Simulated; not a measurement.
# GaSb (Immm): scan of the energy under strain

Wanted for GaSb (Immm): a scan of the energy under strain.

All numbers are computed with the Python package of the program. Level of theory: DFT r2SCAN, plane waves, PAW.

### 1 The structure

It takes space group Immm (No. 71, orthorhombic). The conventional cell has a = 3.112 Å, b = 5.350 Å, c = 5.787 Å, α = 90.00°, β = 90.00°, γ = 90.00°. Ga (site symmetry mmm) is surrounded by 6 Sb at 2.89 to 3.09 Å and 2 Ga at 3.11 Å. Around Sb (site symmetry mmm) lie 6 Ga at 2.89 to 3.09 Å and 2 Sb at 3.11 Å.

No structure file is read: the coordinates are typed or built in the script.

### 2 The code

The input, strain_gasb.py:

```python
# -*- coding: utf-8 -*-
"""Energy of GaSb under rhombohedral strain, ions carried with the cell."""

import warnings

import dft
import numpy as np

FUNCTIONAL = "r2scan"
SMEARING = "gaussian"
SMEARING_WIDTH = 0.05
CUTOFF_EV = 520
KMESH = (8, 8, 8)

VECTORS = np.array([
    [-1.555901, 2.675003, 2.893313],
    [1.555901, -2.675003, 2.893313],
    [1.555901, 2.675003, -2.893313],
])
SITES = [
    ("Ga", [0.0, 0.0, 0.0]),
    ("Sb", [0.5, 0.5, 0.0]),
]


def build(cell):
    crystal = dft.Crystal(lattice=dft.Lattice.of(cell))
    for symbol, position in SITES:
        crystal = crystal.atom(symbol, position)
    return crystal


def main():
    warnings.simplefilter("ignore", dft.DeckWarning)

    # clamped ions: the fractional positions stay as typed
    values = np.linspace(-0.02, 0.02, 7)
    energies = []
    for d in values:
        strain = d / 2 * (np.ones((3, 3)) - np.eye(3))
        cell = VECTORS @ (np.eye(3) + strain)
        model = (
            build(cell).calculation()
            .functional(FUNCTIONAL)
            .occupations(SMEARING, width=SMEARING_WIDTH)
            .basis(CUTOFF_EV)
            .kpoints(*KMESH)
            .stress()
        )
        summary = model.run(threads=1, backend="cpu").report
        energies.append(summary["free_energy_ev"] / len(SITES))
        s = summary["stress_gpa"]
        print(f"d = {d:+.4f}  stress xx yy zz xy (GPa, compression positive): {s[0][0]:8.3f} {s[1][1]:8.3f} {s[2][2]:8.3f} {s[0][1]:8.3f}")
    energies = np.array(energies)

    for value, e in zip(values, energies):
        print(f"strain {value:7.3f}   E - Emin = {1000 * (e - energies.min()):9.3f} meV/atom")
    np.savetxt("strain.csv", np.column_stack([values, energies]), fmt="%.6f", delimiter=",", header="strain,energy_eV_per_atom")
    curvature = 2 * np.polyfit(values, energies, 3)[1]
    volume = abs(np.linalg.det(VECTORS)) / len(SITES)
    print(f"d2E/dd2 over the volume: {curvature / volume * 160.21766:.1f} GPa")


if __name__ == "__main__":
    main()
```

### 3 The run

Launch:

```
> python strain_gasb.py
```

The program printed:

```text
d = -0.0200  stress xx yy zz xy (GPa, compression positive):    1.240   -3.046   -3.863    0.426
d = -0.0133  stress xx yy zz xy (GPa, compression positive):    1.180   -2.838   -4.060    0.277
d = -0.0067  stress xx yy zz xy (GPa, compression positive):    1.103   -2.584   -4.285    0.163
d = +0.0000  stress xx yy zz xy (GPa, compression positive):    1.064   -2.417   -4.436    0.000
d = +0.0067  stress xx yy zz xy (GPa, compression positive):    1.107   -2.574   -4.296   -0.166
d = +0.0133  stress xx yy zz xy (GPa, compression positive):    1.249   -2.860   -4.074   -0.207
d = +0.0200  stress xx yy zz xy (GPa, compression positive):    1.436   -3.070   -3.940   -0.244
strain  -0.020   E - Emin =     2.786 meV/atom
strain  -0.013   E - Emin =     1.222 meV/atom
strain  -0.007   E - Emin =     0.318 meV/atom
strain   0.000   E - Emin =     0.000 meV/atom
strain   0.007   E - Emin =     0.326 meV/atom
strain   0.013   E - Emin =     1.227 meV/atom
strain   0.020   E - Emin =     2.564 meV/atom
d2E/dd2 over the volume: 88.5 GPa
```

Run time: 5.6 min. Hardware: 1 thread of Arm Neoverse N1, shared host; peak memory 0.73 GiB.

strain.csv, as written:

```csv
# strain,energy_eV_per_atom
-0.020000,-5144.604017
-0.013333,-5144.605580
-0.006667,-5144.606485
0.000000,-5144.606803
0.006667,-5144.606477
0.013333,-5144.605575
0.020000,-5144.604238
```

### 4 What each run gave

The 7 runs, in the order started:

```
run  strain  energy from run 4 (meV/atom)  pressure (GPa)  SCF cycles  CPU time (s)
  1  -0.020                          2.79           -1.89           7            52
  2  -0.013                          1.22           -1.91           7            50
  3  -0.007                          0.32           -1.92           7            49
  4   0.000                          0.00           -1.93           7            20
  5   0.007                          0.33           -1.92           7            53
  6   0.013                          1.23           -1.89           7            53
  7   0.020                          2.56           -1.86           7            54
```

Energies are free energies F = E - TS of the smeared occupations. 

### 5 Outcome

```
                  quantity          value
curvature under the strain       88.5 GPa
             runs compared              7
           range of energy  2.79 meV/atom
      lowest point, strain          0.000
```

In words: Against the unstrained cell the energy per atom changes by +2.79 meV at one end of the scan and +2.56 meV at the other, and its second derivative over the volume is 88.5 GPa. What to keep in mind:
- The curvature belongs to this strain pattern and to the cell's stress; it equals a single elastic constant only for simple patterns.
- In a metal a curvature from energy changes of a few meV or less hangs on mesh and smearing, in size and even in sign.
- The structure comes from a database of computed cells and needn't be a stable or known phase.
- The ions keep their fractional positions (clamped ions).
